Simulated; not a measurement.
# IrRu: a trial structure relaxed

The task: take a trial cell of IrRu to zero force and stress.

Computed with an electronic-structure code (DFT PBE, scalar-relativistic, plane waves, PAW, unless a step's input says otherwise).

**1. The starting structure**

It takes space group P4/mmm (No. 123, tetragonal). Conventional cell: a = 3.296 Å, b = 3.296 Å, c = 2.719 Å, α = 90.00°, β = 90.00°, γ = 90.00°. Ru (site symmetry 4/mmm) is surrounded by 8 Ir at 2.70 Å and 2 Ru at 2.72 Å. Ir (site symmetry 4/mmm) has 8 Ru at 2.70 Å and 2 Ir at 2.72 Å in its first shell of neighbours.

Coordinates:

```
CELL_PARAMETERS angstrom
3.29638 0.00000 0.00000
0.00000 3.29638 0.00000
0.00000 0.00000 2.71920
ATOMIC_POSITIONS crystal
Ru 0.50000 0.50000 0.00000
Ir 0.00000 0.00000 0.50000
```

A structure generator made this guess: random cell by space group and Wyckoff sites (P4/mmm, No. 123). Its size is a rough estimate.

**2. A first look at the guess**

input.yaml reads:

```yaml
crystal:
  lattice:
    - [3.29637727, 0.0, 0.0]
    - [0.0, 3.29637727, 0.0]
    - [0.0, 0.0, 2.71919521]
  atoms:
    - { symbol: Ru, position: [0.5, 0.5, 0.0] }
    - { symbol: Ir, position: [0.0, 0.0, 0.5] }
basis:
  ecutwfc: 420
kpoints:
  mp_grid: { grid: [6, 6, 6] }
hamiltonian:
  xc: pbe
scf:
  occupations: { method: gaussian, width: 0.1 }
  lower_state_search: "off"
output:
  forces: true
  stress: true
  eigenvalues: true
```

Started as:

```sh
dft run input.yaml --threads 1 --pin off --max-ram 2560MiB --backend cpu --events-out ev --progress --plain --runs-dir out
```

Log, shortened:

```text
[...]
SCF converged after 6 iterations
Free energy (F): -17813.133425 eV
[...]
E sigma→0 (E₀):  -17813.120641 eV
Entropy (-TS):   -0.025567 eV (-12.784 meV/atom)
Fermi energy:    22.662459 eV
[...]
--- Forces (eV/Å), atoms counted from 1 ---
  atom   1  Ru     0.00000000     0.00000000     0.00000000
  atom   2  Ir     0.00000000     0.00000000     0.00000000
[...]
--- Stress (GPa, compression-positive) ---
       -1.285889       0.000000       0.000000
        0.000000      -1.285889       0.000000
        0.000000       0.000000      -5.666253
  P = ⅓ Tr σ = -2.7460 GPa (-27.460 kbar)
--- Band table (eV; the first three rows and the last of 40) ---
  k-point 0: bands = ["-69.5772", "-50.1693", "-26.3822", "-26.3822", "-26.3815", "-20.0746", "-20.0746", "-19.9824", "13.6424", "16.3615", "16.4096", "18.6272", "20.6874", "20.6874", "20.7058", "23.4276", "24.2132", "24.2132", "24.7812", "29.3036", "29.3036"]
[...]
```

It took 0.86 s on 1 thread of Intel Xeon 6975P-C (Granite Rapids), shared host; peak memory 0.36 GiB.

The probe gives pressure -2.7 GPa, largest force 0.00 eV/Å, gap on this mesh none (metal). A cheap, loose relaxation comes first.

**3. A loose first relaxation**

input.yaml, as its differences from that of step 2:

```diff
@@ -21 +21,6 @@
   eigenvalues: true
+relax:
+  adjacent_minimum: "off"
+  f_tol: 0.04
+  max_steps: 70
+  cell: { stress_tol: 0.4 }
```

Started as:

```sh
dft run input.yaml --threads 1 --pin off --max-ram 2560MiB --backend cpu --events-out ev --progress --plain --runs-dir out
```

Log:

```text
Warning: RAYON_NUM_THREADS=1 ignored (pool sized by the plan → 1); use --threads N
Engine: dft, x86_64-unknown-linux-gnu
Pseudopotentials: kind: paw
Pseudopotential: Ru, paw, valence charge 16, recommended cutoff 420 eV (normal), Ru.paw
Pseudopotential: Ir, paw, valence charge 17, recommended cutoff 420 eV (normal), Ir.paw
Functional definition: PBE
  parameter kappa = 0.804
  parameter beta = 0.06672455060314922
  exchange = pbe_x(kappa = kappa, mu = beta*pi^2/3)
  correlation = pbe_c(beta = beta)
Crystal: 2 atoms, lattice volume = 29.547 Å³
Basis set: ecut = 420 eV, 569 PW (Γ), exchange–correlation on 48×48×40 points (8 copies of the dense FFT grid, shifted against one another)
Bands: 21, of which v1, the nominal top of the filled ones, is band 17 counted from 1 (16 counted from 0)
Symmetry: 16 space group operations
Space group: P4/mmm (ITA 123), of the structure as read, at distance tolerance 3.1e-5 Å
k-points: 40 of 216
Non-local potential: Ru, projectors of the file, l = 0: 3, l = 1: 2, l = 2: 2, l = 3: 1
Non-local potential: Ir, projectors of the file, l = 0: 3, l = 1: 2, l = 2: 2, l = 3: 1
PAW form: soft (Blöchl's): semilocal exchange-correlation on the pseudo side does not see the compensation charge
PAW one-centre angular grid: Ru, 590 points (default); XC on 64 Gauss nodes
PAW one-centre angular grid: Ir, 590 points (default); XC on 64 Gauss nodes
Initial density: superposition of atomic densities (neutral atoms: chi_scale 0, normalization atom), corrected by the library's trained network
Initial wavefunctions: pseudopotential atomic-orbital guess
Functional: x = pbe(κ = 0.804, μ = 0.2195149727645171), c = pbe(β = 0.06672455060314922)
SCF iter   1: F=—  HF=-17813.133030 eV  |F-HF|=—  |Δ(HF+E_count)|=         —  Δρ=8.54e-3  dr2=9.39e-3  ethr=1.77e-3  ⟨swp⟩=4.4  Hψ=3205  notcnv=0
preconditioner: auto → Kerker (q_TF=auto, 2.779 Å⁻¹)  [metal: Δε(μ)=0.006 eV  Ē_g=7.142 eV  σ=0.100 eV  W_gap=0.03  n_scr=10 (ndim 8)  ℏωp=28.2 eV  f_vac=0.000  D(μ)=5.07/eV (n_scr^D=84)]
SCF iter   2: F=—  HF=-17813.133327 eV  |F-HF|=—  |Δ(HF+E_count)|=   2.96e-4  Δρ=3.77e-3  dr2=2.14e-3  ethr=2.85e-5  ⟨swp⟩=2.5  Hψ=1642  notcnv=0
SCF iter   3: F=—  HF=-17813.133408 eV  |F-HF|=—  |Δ(HF+E_count)|=   8.08e-5  Δρ=5.82e-4  dr2=5.37e-5  ethr=6.48e-6  ⟨swp⟩=1.8  Hψ=1145  notcnv=0
SCF iter   4: F=—  HF=-17813.133425 eV  |F-HF|=—  |Δ(HF+E_count)|=   1.71e-5  Δρ=1.32e-4  dr2=3.10e-6  ethr=1.63e-7  ⟨swp⟩=1.6  Hψ=1019  notcnv=0
iter 5 did not close the SCF: its close was put off for the readings that it lacked (scf_convergence_deferred on its scf_iter line)
SCF iter   5: F=-17813.133425 eV  HF=-17813.133425 eV  |F-HF|=1.43e-8  |Δ(HF+E_count)|=   1.01e-7  Δρ=2.46e-5  dr2=8.79e-8  ethr=9.39e-9  ⟨swp⟩=2.3  Hψ=1163  notcnv=0
SCF iter   6: F=-17813.133425 eV  HF=-17813.133425 eV  |F-HF|=2.03e-9  |Δ(HF+E_count)|=   1.93e-8  Δρ=4.72e-6  dr2=5.95e-9  ethr=2.67e-10  ⟨swp⟩=3.1  Hψ=3196  notcnv=0
SCF 1 converged in 6 iterations: F = -17813.133425 eV  dr2 = 5.95e-9
relax step   1: F+E_penalty+E_count = -17813.13342485 eV  Δ(F+E_penalty+E_count) = +0.000e0 eV  max|allowed force component| = 4.733e-29 eV/Å  Δτ_max = 0.0000 Å  P = -2.746 GPa  Ω = 29.547 Å³  (6 SCF iters, dr2 threshold 1.00e-7 eV, accepted)
Crystal: 2 atoms, lattice volume = 28.917 Å³
Basis set: ecut = 420 eV, 553 PW (Γ), exchange–correlation on 48×48×40 points (8 copies of the dense FFT grid, shifted against one another)
Initial density: handed on by an earlier stage of this run
Initial wavefunctions: those handed on with the density
iter 1 solved again at ethr=2.79e-6 eV; its pass at ethr=3.10e-3 eV (dr2=9.22e-4 eV) is discarded
SCF iter   1: F=—  HF=-17813.131429 eV  |F-HF|=—  |Δ(HF+E_count)|=         —  Δρ=2.47e-3  dr2=8.78e-4  ethr=2.79e-6  ⟨swp⟩=2.0  Hψ=4936  notcnv=0
preconditioner: auto → Kerker (q_TF=auto, 2.789 Å⁻¹)  [metal: Δε(μ)=0.025 eV  Ē_g=7.305 eV  σ=0.100 eV  W_gap=0.14  n_scr=10 (ndim 8)  ℏωp=28.5 eV  f_vac=0.000  D(μ)=4.50/eV (n_scr^D=72)]
SCF iter   2: F=—  HF=-17813.131393 eV  |F-HF|=—  |Δ(HF+E_count)|=   3.66e-5  Δρ=1.25e-3  dr2=2.81e-4  ethr=2.66e-6  ⟨swp⟩=1.0  Hψ=840  notcnv=0
SCF iter   3: F=—  HF=-17813.131391 eV  |F-HF|=—  |Δ(HF+E_count)|=   2.37e-6  Δρ=2.06e-4  dr2=7.70e-6  ethr=8.50e-7  ⟨swp⟩=1.0  Hψ=840  notcnv=0
SCF iter   4: F=—  HF=-17813.131389 eV  |F-HF|=—  |Δ(HF+E_count)|=   1.57e-6  Δρ=3.92e-5  dr2=3.04e-7  ethr=2.33e-8  ⟨swp⟩=1.1  Hψ=845  notcnv=0
iter 5 did not close the SCF: its close was put off for the readings that it lacked (scf_convergence_deferred on its scf_iter line)
SCF iter   5: F=-17813.131389 eV  HF=-17813.131389 eV  |F-HF|=1.01e-8  |Δ(HF+E_count)|=  2.44e-10  Δρ=8.43e-6  dr2=1.86e-8  ethr=9.20e-10  ⟨swp⟩=2.3  Hψ=1340  notcnv=0
SCF iter   6: F=-17813.131389 eV  HF=-17813.131389 eV  |F-HF|=7.35e-10  |Δ(HF+E_count)|=   3.05e-9  Δρ=2.74e-6  dr2=1.86e-9  ethr=5.65e-11  ⟨swp⟩=1.8  Hψ=2492  notcnv=0
SCF 2 converged in 6 iterations: F = -17813.131389 eV  dr2 = 1.86e-9
relax step   2: F+E_penalty+E_count = -17813.13138897 eV  Δ(F+E_penalty+E_count) = +2.036e-3 eV  max|allowed force component| = 9.466e-30 eV/Å  Δτ_max = 0.0000 Å  P = +4.449 GPa  Ω = 28.917 Å³  energy of the carried Pulay correction = +3.279e-4 eV  (6 SCF iters, dr2 threshold 2.00e-7 eV, rejected (line search))
Crystal: 2 atoms, lattice volume = 29.314 Å³
iter 1 solved again at ethr=1.43e-6 eV; its pass at ethr=3.10e-3 eV (dr2=4.72e-4 eV) is discarded
SCF iter   1: F=—  HF=-17813.138942 eV  |F-HF|=—  |Δ(HF+E_count)|=         —  Δρ=1.36e-3  dr2=4.73e-4  ethr=1.43e-6  ⟨swp⟩=2.1  Hψ=4832  notcnv=0
preconditioner: auto → Kerker (q_TF=auto, 2.783 Å⁻¹)  [metal: Δε(μ)=0.011 eV  Ē_g=7.178 eV  σ=0.100 eV  W_gap=0.06  n_scr=10 (ndim 8)  ℏωp=28.3 eV  f_vac=0.000  D(μ)=4.83/eV (n_scr^D=84)]
SCF iter   2: F=—  HF=-17813.138922 eV  |F-HF|=—  |Δ(HF+E_count)|=   1.96e-5  Δρ=7.39e-4  dr2=1.53e-4  ethr=1.43e-6  ⟨swp⟩=1.0  Hψ=840  notcnv=0
SCF iter   3: F=—  HF=-17813.138914 eV  |F-HF|=—  |Δ(HF+E_count)|=   8.24e-6  Δρ=9.37e-5  dr2=1.65e-6  ethr=4.63e-7  ⟨swp⟩=1.0  Hψ=840  notcnv=0
SCF iter   4: F=—  HF=-17813.138917 eV  |F-HF|=—  |Δ(HF+E_count)|=   3.28e-6  Δρ=2.03e-5  dr2=9.43e-8  ethr=4.99e-9  ⟨swp⟩=2.3  Hψ=1175  notcnv=0
SCF iter   5: F=—  HF=-17813.138917 eV  |F-HF|=—  |Δ(HF+E_count)|=   3.61e-9  Δρ=4.62e-6  dr2=3.90e-9  ethr=2.86e-10  ⟨swp⟩=2.1  Hψ=1313  notcnv=0
SCF iter   6: F=-17813.138917 eV  HF=-17813.138917 eV  |F-HF|=6.18e-11  |Δ(HF+E_count)|=  4.00e-11  Δρ=1.11e-6  dr2=2.67e-10  ethr=3.88e-12  ⟨swp⟩=4.0  Hψ=2804  notcnv=0
SCF 3 converged in 6 iterations: F = -17813.138917 eV  dr2 = 2.67e-10
relax step   3: F+E_penalty+E_count = -17813.13891731 eV  Δ(F+E_penalty+E_count) = -5.492e-3 eV  max|allowed force component| = 1.262e-29 eV/Å  Δτ_max = 0.0000 Å  P = -0.138 GPa  Ω = 29.314 Å³  energy of the carried Pulay correction = +1.267e-4 eV  (6 SCF iters, accepted)
Crystal: 2 atoms, lattice volume = 29.310 Å³
iter 1 solved again at ethr=3.27e-8 eV; its pass at ethr=3.10e-3 eV (dr2=1.08e-5 eV) is discarded
SCF iter   1: F=—  HF=-17813.138960 eV  |F-HF|=—  |Δ(HF+E_count)|=         —  Δρ=1.72e-4  dr2=5.71e-6  ethr=3.27e-8  ⟨swp⟩=2.5  Hψ=4098  notcnv=0
preconditioner: auto → Kerker (q_TF=auto, 2.783 Å⁻¹)  [metal: Δε(μ)=0.011 eV  Ē_g=7.180 eV  σ=0.100 eV  W_gap=0.06  n_scr=10 (ndim 8)  ℏωp=28.3 eV  f_vac=0.000  D(μ)=4.79/eV (n_scr^D=84)]
SCF iter   2: F=—  HF=-17813.138962 eV  |F-HF|=—  |Δ(HF+E_count)|=   2.76e-6  Δρ=7.16e-5  dr2=1.13e-6  ethr=1.73e-8  ⟨swp⟩=1.0  Hψ=841  notcnv=0
iter 3 did not close the SCF: its close was put off for the readings that it lacked (scf_convergence_deferred on its scf_iter line)
SCF iter   3: F=-17813.138962 eV  HF=-17813.138962 eV  |F-HF|=3.51e-8  |Δ(HF+E_count)|=   5.25e-8  Δρ=1.72e-5  dr2=7.97e-8  ethr=3.43e-9  ⟨swp⟩=1.8  Hψ=871  notcnv=0
iter 4 did not close the SCF: its close was put off for the readings that it lacked (scf_convergence_deferred on its scf_iter line)
SCF iter   4: F=-17813.138962 eV  HF=-17813.138962 eV  |F-HF|=1.15e-9  |Δ(HF+E_count)|=   2.48e-9  Δρ=3.79e-6  dr2=2.92e-9  ethr=2.41e-10  ⟨swp⟩=1.7  Hψ=979  notcnv=0
iter 5 did not close the SCF: its close was put off for the readings that it lacked (scf_convergence_deferred on its scf_iter line)
SCF iter   5: F=-17813.138962 eV  HF=-17813.138962 eV  |F-HF|=2.44e-10  |Δ(HF+E_count)|=  5.35e-10  Δρ=1.04e-6  dr2=3.77e-10  ethr=8.83e-12  ⟨swp⟩=2.0  Hψ=1345  notcnv=0
SCF iter   6: F=-17813.138962 eV  HF=-17813.138962 eV  |F-HF|=1.46e-11  |Δ(HF+E_count)|=  4.37e-11  Δρ=2.92e-7  dr2=2.15e-11  ethr=1.14e-12  ⟨swp⟩=1.0  Hψ=2125  notcnv=0
SCF 4 converged in 6 iterations: F = -17813.138962 eV  dr2 = 2.15e-11
relax step   4: F+E_penalty+E_count = -17813.13896228 eV  Δ(F+E_penalty+E_count) = -4.497e-5 eV  max|allowed force component| = 2.958e-29 eV/Å  Δτ_max = 0.0000 Å  P = -0.049 GPa  Ω = 29.310 Å³  energy of the carried Pulay correction = +1.317e-4 eV  (6 SCF iters, dr2 threshold 2.00e-7 eV, accepted)
Basis set: ecut = 420 eV, 553 PW (Γ), exchange–correlation on 48×48×36 points (8 copies of the dense FFT grid, shifted against one another)
Initial wavefunctions: pseudopotential atomic-orbital guess (no wavefunctions were taken with the density)
iter 1 solved again at ethr=1.02e-8 eV; its pass at ethr=3.10e-3 eV (dr2=3.37e-6 eV) is discarded
SCF iter   1: F=—  HF=-17813.138841 eV  |F-HF|=—  |Δ(HF+E_count)|=         —  Δρ=4.35e-5  dr2=9.11e-8  ethr=1.02e-8  ⟨swp⟩=3.0  Hψ=5804  notcnv=0
preconditioner: auto → Kerker (q_TF=auto, 2.783 Å⁻¹)  [metal: Δε(μ)=0.010 eV  Ē_g=7.180 eV  σ=0.100 eV  W_gap=0.06  n_scr=10 (ndim 8)  ℏωp=28.3 eV  f_vac=0.000  D(μ)=4.80/eV (n_scr^D=84)]
SCF iter   2: F=—  HF=-17813.138823 eV  |F-HF|=—  |Δ(HF+E_count)|=   1.85e-5  Δρ=2.07e-5  dr2=1.84e-8  ethr=2.76e-10  ⟨swp⟩=2.2  Hψ=1275  notcnv=0
iter 3 did not close the SCF: its close was put off for the readings that it lacked (scf_convergence_deferred on its scf_iter line)
SCF iter   3: F=-17813.138823 eV  HF=-17813.138823 eV  |F-HF|=5.86e-10  |Δ(HF+E_count)|=   9.31e-9  Δρ=4.58e-6  dr2=1.02e-9  ethr=5.59e-11  ⟨swp⟩=2.3  Hψ=1427  notcnv=0
iter 4 did not close the SCF: its close was put off for the readings that it lacked (scf_convergence_deferred on its scf_iter line)
SCF iter   4: F=-17813.138823 eV  HF=-17813.138823 eV  |F-HF|=0.00e0  |Δ(HF+E_count)|=  6.84e-10  Δρ=4.61e-7  dr2=2.40e-11  ethr=3.09e-12  ⟨swp⟩=2.4  Hψ=1409  notcnv=0
iter 5 did not close the SCF: its close was put off for the readings that it lacked (scf_convergence_deferred on its scf_iter line)
SCF iter   5: F=-17813.138823 eV  HF=-17813.138823 eV  |F-HF|=3.64e-12  |Δ(HF+E_count)|=  7.28e-12  Δρ=7.38e-8  dr2=8.98e-13  ethr=1.00e-12  ⟨swp⟩=1.0  Hψ=840  notcnv=0
iter 6 did not close the SCF: its close was put off for the readings that it lacked (scf_convergence_deferred on its scf_iter line)
SCF iter   6: F=-17813.138823 eV  HF=-17813.138823 eV  |F-HF|=7.28e-12  |Δ(HF+E_count)|=  7.28e-12  Δρ=1.01e-8  dr2=1.97e-14  ethr=1.00e-12  ⟨swp⟩=1.0  Hψ=840  notcnv=0
SCF iter   7: F=-17813.138823 eV  HF=-17813.138823 eV  |F-HF|=1.09e-11  |Δ(HF+E_count)|=  3.64e-12  Δρ=2.68e-9  dr2=1.52e-15  ethr=1.00e-12  ⟨swp⟩=1.0  Hψ=1840  notcnv=0
SCF 5 converged in 7 iterations: F = -17813.138823 eV  dr2 = 1.52e-15
relax step   5: F+E_penalty+E_count = -17813.13882273 eV  Δ(F+E_penalty+E_count) = +1.396e-4 eV  max|allowed force component| = 1.459e-29 eV/Å  Δτ_max = 0.0000 Å  P = -0.042 GPa  Ω = 29.310 Å³  stress off target by 6.79e-2 GPa  SCF on the basis re-selected at this cell (its energy is not comparable with the rows above)  (7 SCF iters)
basis re-selected at this cell: Δ(F+E_penalty+E_count) = +1.396e-4 eV, ΔP = +0.007 GPa vs the last step (what re-selecting the basis moved, of the pressure what is left beyond the Pulay correction that the steps carried, after the strain that the cell walked since its last selection, with what the two solves' SCF thresholds leave and, on support functions, any second-order correction that the steps lacked; it is no measure of the basis error at this ecutwfc). The dense FFT grid was sized anew with the basis: this SCF ran on 24×24×18 points, the steps before it on 24×24×20, so part of this shift can come from that change (see relax.cell in the input reference). This SCF's stress stands 6.79e-2 GPa from its target on what of the cell is left free (relax.cell.stress_tol is 4.00e-1 GPa) and its largest allowed force component is 1.46e-29 eV/Å (relax.f_tol is 4.00e-2 eV/Å): within both
SCF converged after 7 iterations
Free energy (F): -17813.138823 eV
Harris-Foulkes:  -17813.138823 eV  (|F-HF|=1.09e-11)
Internal energy: -17813.114844 eV  (E = F + TS)
E sigma→0 (E₀):  -17813.126834 eV
Entropy (-TS):   -0.023978 eV (-11.989 meV/atom)
Fermi energy:    22.881957 eV
--- Per-component energies (eV) ---
  E_band       = -181.493514
  E_kinetic    = 1135.443254
  E_local      = -2462.664940  (includes V_loc(G=0)·N_el)
  E_nonlocal   = 417.223141
  E_hartree    = 860.174320
  E_xc         = -457.386449
  E_vxc        = -537.789852  (∫ρ·V_xc dr)
  E_paw        = -12684.516453  (= ΣΔE_a)
  E_vpaw       = -454.053659  (= ΣTr[D̂ρ^β])
  E_aug_tail   = -0.000097  (compensation charges beyond the density's cutoff)
  E_ewald      = -4621.387620
  E_smearing   = -0.023978  (= −TS)
  E_closure    = 0.000000  (closes the sum)
  Σ components = -17813.138823   (vs F -17813.138823, Δ=0.00e0)
--- Forces (eV/Å), atoms counted from 1 ---
  atom   1  Ru     0.00000000     0.00000000     0.00000000
  atom   2  Ir    -0.00000000    -0.00000000     0.00000000
  max |Σ_I F_I| component: 2.13e-29 eV/Å
--- Stress (GPa, compression-positive) ---
       -0.067870       0.000000       0.000000
        0.000000      -0.067870       0.000000
        0.000000       0.000000       0.008705
  P = ⅓ Tr σ = -0.0423 GPa (-0.423 kbar)
--- Band table (eV; the first three rows and the last of 40) ---
  k-point 0: bands = ["-69.3698", "-49.9501", "-26.1783", "-26.1783", "-26.1555", "-19.8535", "-19.8535", "-19.7457", "13.8063", "16.5013", "16.5609", "18.7489", "20.7749", "20.9817", "20.9817", "23.7031", "24.4713", "24.4713", "25.0607", "29.4558", "29.4558"]
  k-point 1: bands = ["-69.3634", "-49.9359", "-26.2712", "-26.1645", "-26.1645", "-19.8871", "-19.8443", "-19.8443", "14.6233", "16.9626", "17.2863", "19.0982", "20.4931", "20.4931", "21.5324", "22.8196", "22.8196", "23.1755", "24.5523", "31.9331", "31.9331"]
  k-point 2: bands = ["-69.3507", "-49.9074", "-26.4981", "-26.1367", "-26.1367", "-20.1637", "-19.8258", "-19.8258", "16.5793", "18.1065", "18.7973", "19.6983", "19.6983", "20.0909", "20.8584", "20.8584", "21.7454", "23.2434", "23.7262", "29.4900", "36.3007"]
  k-point 39: bands = ["-69.3421", "-49.8854", "-26.6028", "-26.1650", "-26.1650", "-20.2857", "-19.8756", "-19.8756", "18.1478", "18.1478", "18.7391", "18.7391", "19.4117", "19.7693", "22.5879", "22.9503", "23.3019", "23.7705", "30.0986", "31.7907", "32.9423"]
--- Relaxed structure (4 steps of the walk, 3 accepted, 1 SCFs on fresh bases) ---
  F+E_penalty+E_count = -17813.13882273 eV   max|allowed force component| = 1.459e-29 eV/Å   (the final SCF, on the basis selected at the relaxed cell)
  cell:  # Å, volume = 29.3097 Å³
    - [3.300789172127262, 1.2834708546806107e-35, 0.0]
    - [1.2834708546806107e-35, 3.300789172127262, 0.0]
    - [0.0, 0.0, 2.690149953461641]
  atoms:
    - { symbol: Ru, position: [0.5, 0.5, 0.0] }
    - { symbol: Ir, position: [-9.129008276728764e-37, 5.026911708464872e-88, 0.5] }
```

It took 5.4 s on 1 thread of Intel Xeon 6975P-C (Granite Rapids), shared host; peak memory 0.37 GiB.

Relaxation path:

```
step  energy from step 1 (eV/cell)  largest force component (eV/Å)  pressure (GPa)  volume (Å³)
   1                        0.0000                          0.0000           -2.75        29.55
   2                        0.0020                          0.0000            4.45        28.92
   3                       -0.0055                          0.0000           -0.14        29.31
   4                       -0.0055                          0.0000           -0.05        29.31
   5                       -0.0054                          0.0000           -0.04        29.31
```

Step 1 is the start. Step 5 repeats the geometry before it on a plane-wave basis chosen anew for that cell, so its energy need not be comparable with the rows above. Step 2 was tried and not accepted.

|  | before | after | change |
| --- | --- | --- | --- |
| a (Å) | 3.296 | 3.301 | +0.1 % |
| b (Å) | 3.296 | 3.301 | +0.1 % |
| c (Å) | 2.719 | 2.690 | -1.1 % |
| volume (Å³/atom) | 14.77 | 14.65 | -0.8 % |
| shortest distance (Å) | 2.698 | 2.690 | -0.3 % |
| space group (0.01 Å) | P4/mmm | P4/mmm | same |

The run keeps the 16 symmetry operations of the start, so it could not have lowered the symmetry.

**4. Spin check on a coarse mesh**

input.yaml reads:

```yaml
crystal:
  lattice:
    - [3.3007891721, 0.0, 0.0]
    - [0.0, 3.3007891721, 0.0]
    - [0.0, 0.0, 2.6901499535]
  atoms:
    - { symbol: Ru, position: [0.5, 0.5, 0.0], spin: 1.0 }
    - { symbol: Ir, position: [0.0, 0.0, 0.5], spin: 1.0 }
basis:
  ecutwfc: 420
kpoints:
  mp_grid: { grid: [6, 6, 6] }
hamiltonian:
  xc: pbe
scf:
  occupations: { method: gaussian, width: 0.1 }
  lower_state_search: "off"
output:
  forces: true
  stress: true
  eigenvalues: true
  populations: true
magnetization:
  spin_polarized: true
```

Started as:

```sh
dft run input.yaml --threads 1 --pin off --max-ram 2560MiB --backend cpu --events-out ev --progress --plain --runs-dir out
```

Log, shortened:

```text
[...]
SCF converged after 13 iterations
Magnetization: 0.9744 μB (16.9872 up, 16.0128 down)
Absolute magnetization: 0.9775 μB (∫|ρ↑−ρ↓|, with the PAW one-centre terms)
Spin contamination: 0.0050 ħ² per cell (⟨S²⟩ above its minimum at these occupations)
Per-site moments (μB) at R_I (Å): [(0.6905696604769485, 1.10968685581875), (0.22408756358303128, 1.10968685581875)]
Free energy (F): -17813.168706 eV
[...]
E sigma→0 (E₀):  -17813.162717 eV
Entropy (-TS):   -0.011978 eV (-5.989 meV/atom)
Fermi energy:    22.938949 eV
[...]
--- Forces (eV/Å), atoms counted from 1 ---
  atom   1  Ru     0.00000000    -0.00000000    -0.00000000
  atom   2  Ir     0.00000000     0.00000000     0.00000000
[...]
--- Stress (GPa, compression-positive) ---
        0.272277       0.000000       0.000000
        0.000000       0.272277      -0.000000
        0.000000      -0.000000       3.109325
  P = ⅓ Tr σ = 1.2180 GPa (12.180 kbar)
--- Band table (eV; the first three rows and the last of 80) ---
  k-point 0 ↑: bands = ["-69.3584", "-50.2779", "-26.1901", "-26.1901", "-26.1565", "-20.2743", "-20.2743", "-19.9193", "13.7568", "16.3219", "16.4355", "18.6618", "20.6313", "20.8659", "20.8659", "23.2966", "24.3208", "24.3208", "24.9308", "29.4071", "29.4071", "35.9175"]
[...]
--- Löwdin populations: 2 sites ---
  site symbol       q [e]    m [muB]
     0     Ru     15.9965     0.7311
     1     Ir     16.7270     0.2452
  spilling = 0.008378 (of n_electrons = 33.000000)
```

It took 2.6 s on 1 thread of Intel Xeon 6975P-C (Granite Rapids), shared host; peak memory 0.37 GiB.

Site by site:

```csv
atom,moment in the atom's sphere (μB),Löwdin electrons
Ru1,0.69,16.00
Ir2,0.22,16.73
```

The Löwdin counts miss 0.28 of the 33 electrons, which the atomic orbitals do not span, so they are no charges.

The same cell is solved with trial moments on Ir and Ru. The largest site moment that stays is 0.69 μB and the cell's total 0.97 μB. The workflow keeps spin only above 0.25 μB on a site, so spin is kept from here on.

(Part 1 of 2 ends here.)
